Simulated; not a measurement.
# A bilayer of two SnO sheets of the puckered type: two sheets slid over each other, part 4 of 4

Aim: map the energy of a bilayer of two SnO sheets of the puckered type (8 atoms in the cell) over two coordinates, and find its wells, ridges and stiffness.

DFT PBE+D3(BJ), scalar-relativistic, plane waves, PAW.

**10. The run at (4/8, 1/8) of the map's two axes**

The input, input.yaml:

```yaml
crystal:
  lattice:
    - [3.9397257363, 0.0, 0.0]
    - [0.0, 3.3762903393, 0.0]
    - [0.0, 0.0, 22.826812096]
  atoms:
    - { symbol: Sn, position: [0.1289479772, 0.25, 0.3136854101] }
    - { symbol: Sn, position: [0.6289479772, 0.75, 0.1971365945] }
    - { symbol: O, position: [0.4310520228, 0.75, 0.2851173819] }
    - { symbol: O, position: [-0.0689479772, 0.25, 0.2257561466] }
    - { symbol: Sn, position: [0.1289479772, -0.125, 0.5686916704] }
    - { symbol: Sn, position: [0.6289479772, 0.375, 0.4521464266] }
    - { symbol: O, position: [0.4310520228, 0.375, 0.540071247] }
    - { symbol: O, position: [-0.0689479772, -0.125, 0.4807188107] }
basis:
  ecutwfc: 420
kpoints:
  mp_grid: { grid: [7, 8, 1] }
hamiltonian:
  xc: pbe
  pseudopotentials: { kind: paw, paw: { folder: soft_1 } }
  dispersion: d3bj
scf:
  occupations: { method: gaussian, width: 0.05 }
output:
  forces: true
  eigenvalues: true
relax:
  adjacent_minimum: "off"
  f_tol: 0.003
  max_steps: 20
  constraints: [{ site: 1 }, { sites: [0, 2, 3, 4, 5, 6, 7], fix: xy }]
efield:
  axis: 3
  dipole_correction: true
  ramp_width: 0.04
```

Command:

```
> dft run input.yaml --threads 2 --pin off --max-ram 6144MiB --backend cpu --events-out ev --progress --plain --runs-dir out
```

The program printed:

```text
Warning: RAYON_NUM_THREADS=2 ignored (pool sized by the plan → 2); use --threads N
Engine: dft, x86_64-unknown-linux-gnu
Pseudopotentials: kind: paw
Pseudopotential: Sn, paw, valence charge 14, recommended cutoff 420 eV (normal), <dir>
Pseudopotential: O, paw, valence charge 6, recommended cutoff 420 eV (normal), <dir>
Functional definition: PBE
  parameter kappa = 0.804
  parameter beta = 0.06672455060314922
  exchange = pbe_x(kappa = kappa, mu = beta*pi^2/3)
  correlation = pbe_c(beta = beta)
Crystal: 8 atoms, lattice volume = 303.634 Å³
Basis set: ecut = 420 eV, 5987 PW (Γ), exchange–correlation on 54×48×320 points (8 copies of the dense FFT grid, shifted against one another)
Bands: 48, of which v1, the nominal top of the filled ones, is band 40 counted from 1 (39 counted from 0)
Symmetry: 1 space group operations
Space group: P1 (ITA 1), of the structure as read, at distance tolerance 6.7e-5 Å
k-points: 29 of 56 (time reversal used)
Non-local potential: Sn, projectors of the file, l = 0: 2, l = 1: 2, l = 2: 2, l = 3: 1
Non-local potential: O, projectors of the file, l = 0: 2, l = 1: 2, l = 2: 1
PAW form: soft (Blöchl's): semilocal exchange-correlation on the pseudo side does not see the compensation charge
PAW one-centre angular grid: Sn, 590 points (default); XC on 64 Gauss nodes
PAW one-centre angular grid: O, 110 points (default); XC on 64 Gauss nodes
Initial density: superposition of atomic densities (neutral atoms: chi_scale 0, normalization atom)
Initial wavefunctions: pseudopotential atomic-orbital guess
Functional: x = pbe(κ = 0.804, μ = 0.2195149727645171), c = pbe(β = 0.06672455060314922)
SCF iter   1: F=—  HF=-26375.826405 eV  |F-HF|=—  |Δ(HF+E_count)|=         —  Δρ=9.51e-2  dr2=3.22e1  ethr=3.10e-3  p=-0.000 e·Å  D=-2.86e-7 V/Å  ΔV_dip=0.00 eV  dr2_dipole=1.36e-8  V_vac-E_F(+/−)=5.97/5.97 eV  ⟨swp⟩=7.1  Hψ=5553  notcnv=0
efield: sawtooth ramp at fractional position 0.8629 (placed from the atoms, in the widest stretch of the axis that holds none; the zero of the levels goes with the place), width 0.0400; the density the first Hamiltonian is built on has a dipole p = -0.000 e·Å; the dipole correction subtracts the counter field D = -2.86e-7 V/Å, which shifts the + side's vacuum level by +0.00 eV against the − side's; the planar-averaged density in the ramp window peaks in size at 5.5e-7 e/Å³
preconditioner: auto → Resta (q_TF=auto, 2.184 Å⁻¹)  ε∞=2.1  [insulator: Δε(μ)=1.588 eV  Ē_g=17.970 eV  σ=0.050 eV  W_gap=1.00  n_scr=54 (ndim 8)  ℏωp=19.1 eV  f_vac=0.469  D(μ)=0.00/eV (n_scr^D=0)  ε∞_Penn≈2.1  vacuum switching on, ρ_ref=2.3e-2 e/Å³]
SCF iter   2: F=—  HF=-26369.780920 eV  |F-HF|=—  |Δ(HF+E_count)|=    6.05e0  Δρ=6.66e-2  dr2=9.48e0  ethr=3.10e-3  p=-0.000 e·Å  D=-5.97e-5 V/Å  ΔV_dip=0.00 eV  dr2_dipole=9.24e-8  V_vac-E_F(+/−)=3.47/3.47 eV  ⟨swp⟩=4.9  Hψ=3760  notcnv=0  defer=96
SCF iter   3: F=—  HF=-26368.004009 eV  |F-HF|=—  |Δ(HF+E_count)|=    1.78e0  Δρ=1.48e-2  dr2=5.88e-1  ethr=3.10e-3  p=-0.000 e·Å  D=-2.06e-6 V/Å  ΔV_dip=0.00 eV  dr2_dipole=8.26e-9  V_vac-E_F(+/−)=4.43/4.43 eV  ⟨swp⟩=3.2  Hψ=2513  notcnv=0  defer=83
SCF iter   4: F=—  HF=-26367.952752 eV  |F-HF|=—  |Δ(HF+E_count)|=   5.13e-2  Δρ=5.77e-3  dr2=2.23e-1  ethr=7.35e-4  p=-0.000 e·Å  D=-1.28e-4 V/Å  ΔV_dip=0.00 eV  dr2_dipole=4.30e-7  V_vac-E_F(+/−)=3.55/3.55 eV  ⟨swp⟩=3.7  Hψ=2142  notcnv=0  defer=90
SCF iter   5: F=—  HF=-26367.916924 eV  |F-HF|=—  |Δ(HF+E_count)|=   3.58e-2  Δρ=2.67e-3  dr2=3.42e-2  ethr=2.79e-4  p=0.000 e·Å  D=2.68e-5 V/Å  ΔV_dip=-0.00 eV  dr2_dipole=9.68e-8  V_vac-E_F(+/−)=3.97/3.97 eV  ⟨swp⟩=2.9  Hψ=1857  notcnv=0  defer=90
SCF iter   6: F=—  HF=-26367.910386 eV  |F-HF|=—  |Δ(HF+E_count)|=   6.54e-3  Δρ=9.80e-4  dr2=3.46e-3  ethr=4.27e-5  p=-0.000 e·Å  D=-4.28e-5 V/Å  ΔV_dip=0.00 eV  dr2_dipole=2.20e-8  V_vac-E_F(+/−)=3.98/3.97 eV  ⟨swp⟩=2.2  Hψ=1819  notcnv=0  defer=90
SCF iter   7: F=—  HF=-26367.910222 eV  |F-HF|=—  |Δ(HF+E_count)|=   1.63e-4  Δρ=7.32e-4  dr2=1.96e-3  ethr=4.32e-6  p=0.000 e·Å  D=1.89e-6 V/Å  ΔV_dip=-0.00 eV  dr2_dipole=2.43e-8  V_vac-E_F(+/−)=4.01/4.01 eV  ⟨swp⟩=2.0  Hψ=1889  notcnv=0  defer=91
SCF iter   8: F=—  HF=-26367.910045 eV  |F-HF|=—  |Δ(HF+E_count)|=   1.77e-4  Δρ=3.81e-4  dr2=6.75e-4  ethr=2.46e-6  p=-0.000 e·Å  D=-1.79e-5 V/Å  ΔV_dip=0.00 eV  dr2_dipole=1.97e-10  V_vac-E_F(+/−)=4.02/4.02 eV  ⟨swp⟩=2.0  Hψ=1568  notcnv=0  defer=91
SCF iter   9: F=—  HF=-26367.909915 eV  |F-HF|=—  |Δ(HF+E_count)|=   1.30e-4  Δρ=4.21e-5  dr2=6.94e-6  ethr=8.44e-7  p=-0.000 e·Å  D=-1.48e-5 V/Å  ΔV_dip=0.00 eV  dr2_dipole=1.59e-9  V_vac-E_F(+/−)=4.01/4.01 eV  ⟨swp⟩=2.0  Hψ=1721  notcnv=0  defer=91
SCF iter  10: F=—  HF=-26367.909926 eV  |F-HF|=—  |Δ(HF+E_count)|=   1.15e-5  Δρ=8.05e-6  dr2=1.93e-7  ethr=2.81e-10  p=-0.000 e·Å  D=-3.45e-5 V/Å  ΔV_dip=0.00 eV  dr2_dipole=1.11e-8  V_vac-E_F(+/−)=4.01/4.01 eV  ⟨swp⟩=14.8  Hψ=8888  notcnv=0
SCF iter  11: F=—  HF=-26367.909927 eV  |F-HF|=—  |Δ(HF+E_count)|=   1.46e-7  Δρ=9.22e-6  dr2=3.82e-7  ethr=2.41e-10  p=0.000 e·Å  D=1.12e-5 V/Å  ΔV_dip=-0.00 eV  dr2_dipole=5.37e-8  V_vac-E_F(+/−)=4.01/4.01 eV  ⟨swp⟩=2.9  Hψ=2719  notcnv=0
SCF iter  12: F=-26367.909927 eV  HF=-26367.909927 eV  |F-HF|=1.86e-9  |Δ(HF+E_count)|=   6.48e-8  Δρ=1.24e-6  dr2=4.29e-9  ethr=2.41e-10  p=-0.000 e·Å  D=-2.43e-5 V/Å  ΔV_dip=0.00 eV  dr2_dipole=6.21e-10  V_vac-E_F(+/−)=4.01/4.01 eV  ⟨swp⟩=4.0  Hψ=5222  notcnv=0
SCF 1 converged in 12 iterations: F = -26367.909927 eV  dr2 = 4.29e-9
relax step   1: F+E_penalty+E_count = -26367.90992656 eV  Δ(F+E_penalty+E_count) = +0.000e0 eV  max|allowed force component| = 2.494e-2 eV/Å  Δτ_max = 0.0000 Å  (12 SCF iters, dr2 threshold 2.25e-7 eV, accepted)
[... 15 lines left out ...]
relax step   2: F+E_penalty+E_count = -26367.91016594 eV  Δ(F+E_penalty+E_count) = -2.394e-4 eV  max|allowed force component| = 3.268e-2 eV/Å  Δτ_max = 0.0385 Å  (9 SCF iters, dr2 threshold 3.89e-8 eV, accepted)
[... 9 lines left out ...]
relax step   3: F+E_penalty+E_count = -26367.91026305 eV  Δ(F+E_penalty+E_count) = -9.711e-5 eV  max|allowed force component| = 5.760e-3 eV/Å  Δτ_max = 0.0038 Å  (6 SCF iters, dr2 threshold 6.68e-8 eV, accepted)
[... 9 lines left out ...]
relax step   4: F+E_penalty+E_count = -26367.91026933 eV  Δ(F+E_penalty+E_count) = -6.276e-6 eV  max|allowed force component| = 2.202e-4 eV/Å  Δτ_max = 0.0018 Å  (6 SCF iters, accepted)
SCF converged after 6 iterations
Free energy (F): -26367.910269 eV
Harris-Foulkes:  -26367.910269 eV  (|F-HF|=2.98e-10)
Internal energy: -26367.910269 eV  (E = F + TS)
E sigma→0 (E₀):  -26367.910269 eV
Fermi energy:    2.420380 eV
Dipole field:    D = 0.000000 V/Å  (p = 0.000000 e·Å, saw-weighted, corrected)
Work function:   Φ+ = 4.0036 eV   Φ− = 4.0036 eV
Levels:          The Fermi level and band energies are counted from a zero that moves with the ramp; work functions are not
--- Per-component energies (eV) ---
  E_band       = -960.644496
  E_kinetic    = 1339.647582
  E_local      = -51517.900722  (includes V_loc(G=0)·N_el)
  E_nonlocal   = 790.299166
  E_hartree    = 25286.379132
  E_xc         = -787.881803
  E_vxc        = -683.111376  (∫ρ·V_xc dr)
  E_paw        = -18125.580934  (= ΣΔE_a)
  E_vpaw       = -1462.341956  (= ΣTr[D̂ρ^β])
  E_aug_tail   = 0.004061  (compensation charges beyond the density's cutoff)
  E_efield     = 0.000000  (sawtooth field / dipole correction)
  E_vefield    = 0.000000  (∫n·V_field dr)
  E_ewald      = 16648.560315
  E_disp       = -1.437066  (pairwise vdW)
  E_smearing   = -0.000000  (= −TS)
  E_closure    = 0.000000  (closes the sum)
  Σ components = -26367.910269   (vs F -26367.910269, Δ=0.00e0)
--- Forces (eV/Å), atoms counted from 1 ---
  atom   1  Sn    -0.02560782    -0.04304288    -0.00022019
  atom   2  Sn    -0.02602692    -0.00715957     0.00072898
  atom   3  O      0.04237975    -0.00471561    -0.00010439
  atom   4  O      0.00925614     0.01732195     0.00014903
  atom   5  Sn    -0.02609358     0.00715944    -0.00021401
  atom   6  Sn    -0.02566933     0.04304366    -0.00014035
  atom   7  O      0.00935362    -0.01732318    -0.00018650
  atom   8  O      0.04240573     0.00471582     0.00001496
  max |Σ_I F_I| component: 2.75e-5 eV/Å
--- Band table (eV; the first three rows and the last of 29) ---
  k-point 0: bands = ["-19.5228", "-19.5223", "-19.2175", "-19.2151", "-19.1450", "-19.1395", "-19.1122", "-19.1105", "-19.0799", "-19.0796", "-19.0589", "-19.0568", "-19.0339", "-19.0223", "-19.0210", "-19.0161", "-18.9816", "-18.9762", "-18.9667", "-18.9650", "-17.1644", "-17.1572", "-15.3819", "-15.3710", "-6.1127", "-5.7472", "-3.7548", "-2.8225", "-2.6802", "-2.6521", "-2.2704", "-2.2584", "-2.1565", "-1.9278", "-1.0033", "-0.9945", "-0.4298", "-0.2761", "0.5107", "1.3354", "4.5044", "4.7002", "4.8288", "5.5833", "6.1804", "6.5343", "6.6874", "7.0958"]
[... 3 lines left out ...]
--- Relaxed structure (4 steps of the walk, 4 accepted, 0 SCFs on fresh bases) ---
  F+E_penalty+E_count = -26367.91026933 eV   max|allowed force component| = 2.202e-4 eV/Å
  atoms:
    - { symbol: Sn, position: [0.1289479772, 0.25, 0.3137067426568774] }
    - { symbol: Sn, position: [0.6289479772, 0.75, 0.19713659450000004] }
    - { symbol: O, position: [0.4310520228, 0.75, 0.2850349714271828] }
    - { symbol: O, position: [-0.0689479772, 0.25, 0.22581431329248003] }
    - { symbol: Sn, position: [0.1289479772, -0.125, 0.5671399388051619] }
    - { symbol: Sn, position: [0.6289479772, 0.375, 0.45057228247612535] }
    - { symbol: O, position: [0.4310520228, 0.375, 0.5384636002493138] }
    - { symbol: O, position: [-0.0689479772, -0.125, 0.479243000634829] }
```

Run time: 44 s. Hardware: 2 threads of Intel Xeon 6975P-C (Granite Rapids), shared host; peak memory 0.73 GiB.

Relaxation path:

| step | E - E(step 1) (eV/cell) | largest force component (eV/Å) |
| --- | --- | --- |
| 1 | 0.0000 | 0.0249 |
| 2 | -0.0002 | 0.0327 |
| 3 | -0.0003 | 0.0058 |
| 4 | -0.0003 | 0.0002 |

Step 1 is the start.

Read from this run: gap on the mesh 1.33 eV; ionisation potential 4.67 eV; electron affinity 3.34 eV.

**11. The map**

25 points were computed, 39 more follow by symmetry. Energies in J/m², from the lowest computed point:

```tsv
slide of the upper layer along the second cell vector, from Sn6 above Sn1 ↓, slide of the upper layer along the first cell vector, from Sn6 above Sn1 →	0/8	1/8	2/8	3/8	4/8	5/8	6/8	7/8
7/8	0.203	0.195	0.165	0.102	0.044	0.102	0.165	0.195
6/8	0.186	0.176	0.141	0.073	0.023	0.073	0.141	0.176
5/8	0.158	0.146	0.105	0.041	0.006	0.041	0.105	0.146
4/8	0.141	0.128	0.085	0.027	0.000	0.027	0.085	0.128
3/8	0.158	0.146	0.105	0.041	0.006	0.041	0.105	0.146
2/8	0.186	0.176	0.141	0.073	0.023	0.073	0.141	0.176
1/8	0.203	0.195	0.165	0.102	0.044	0.102	0.165	0.195
0/8	0.208	0.201	0.173	0.112	0.055	0.112	0.173	0.201
```

Geometry at the lowest point:

```xyz
8
Lattice="3.940 0.000 0.000 0.000 3.376 0.000 0.000 0.000 22.827" Properties=species:S:1:pos:R:3 pbc="T T T"
Sn    0.508    0.844    7.164
Sn    2.478    2.532    4.500
O     1.698    2.532    6.495
O    -0.272    0.844    5.164
Sn    0.508    0.844   12.896
Sn    2.478    2.532   10.232
O     1.698    2.532   12.232
O    -0.272    0.844   10.901
```

The band gap on the k-mesh (eV) at each point:

| slide of the upper layer along the second cell vector, from Sn6 above Sn1 ↓, slide of the upper layer along the first cell vector, from Sn6 above Sn1 → | 0/8 | 1/8 | 2/8 | 3/8 | 4/8 | 5/8 | 6/8 | 7/8 |
| --- | --- | --- | --- | --- | --- | --- | --- | --- |
| 7/8 | 2.12 | 2.10 | 1.99 | 1.61 | 1.33 | 1.61 | 1.99 | 2.10 |
| 6/8 | 2.07 | 2.06 | 2.04 | 1.97 | 1.88 | 1.97 | 2.04 | 2.06 |
| 5/8 | 2.02 | 2.01 | 2.04 | 2.08 | 2.04 | 2.08 | 2.04 | 2.01 |
| 4/8 | 2.00 | 1.99 | 2.00 | 2.08 | 2.06 | 2.08 | 2.00 | 1.99 |
| 3/8 | 2.02 | 2.01 | 2.04 | 2.08 | 2.04 | 2.08 | 2.04 | 2.01 |
| 2/8 | 2.07 | 2.06 | 2.04 | 1.97 | 1.88 | 1.97 | 2.04 | 2.06 |
| 1/8 | 2.12 | 2.10 | 1.99 | 1.61 | 1.33 | 1.61 | 1.99 | 2.10 |
| 0/8 | 2.13 | 2.09 | 1.95 | 1.50 | 1.10 | 1.50 | 1.95 | 2.09 |

Energy (J/m²) at eleven even steps along the easiest path on the interpolated surface, from (4/8, 4/8) of the map's two axes: 0.000, 0.004, 0.014, 0.030, 0.047, 0.055, 0.048, 0.033, 0.016, 0.005, 0.000.

**12. Summary of results**

This closing draws on all 4 parts.

| quantity | value |
| --- | --- |
| lowest point | (4/8, 4/8) of the map's two axes |
| highest computed point | (0/8, 0/8) of the map's two axes, 0.208 J/m² above the lowest |
| lowest point against the two layers apart | -0.304 eV |
| band gap on the k-mesh (eV) | 1.10 at (4/8, 0/8) of the map's two axes to 2.13 at (0/8, 0/8) of the map's two axes; 2.06 at the lowest point |
| time for all points | 23 min on 2 threads, shared host |

The lowest computed point is at (4/8, 4/8) of the map's two axes. No other kind of well shows on this grid. The highest computed point, (0/8, 0/8) of the map's two axes, lies 0.208 J/m² above the lowest. On the interpolated surface the easiest way out of the lowest well to its copy in the next cell or period passes a barrier of about 0.055 J/m².

These are semilocal Kohn-Sham gaps, which aren't the measured quantity. Such gaps usually fall short of the measured ones. Spin-orbit coupling is left out, though the cell holds Sn; it can move the gap.
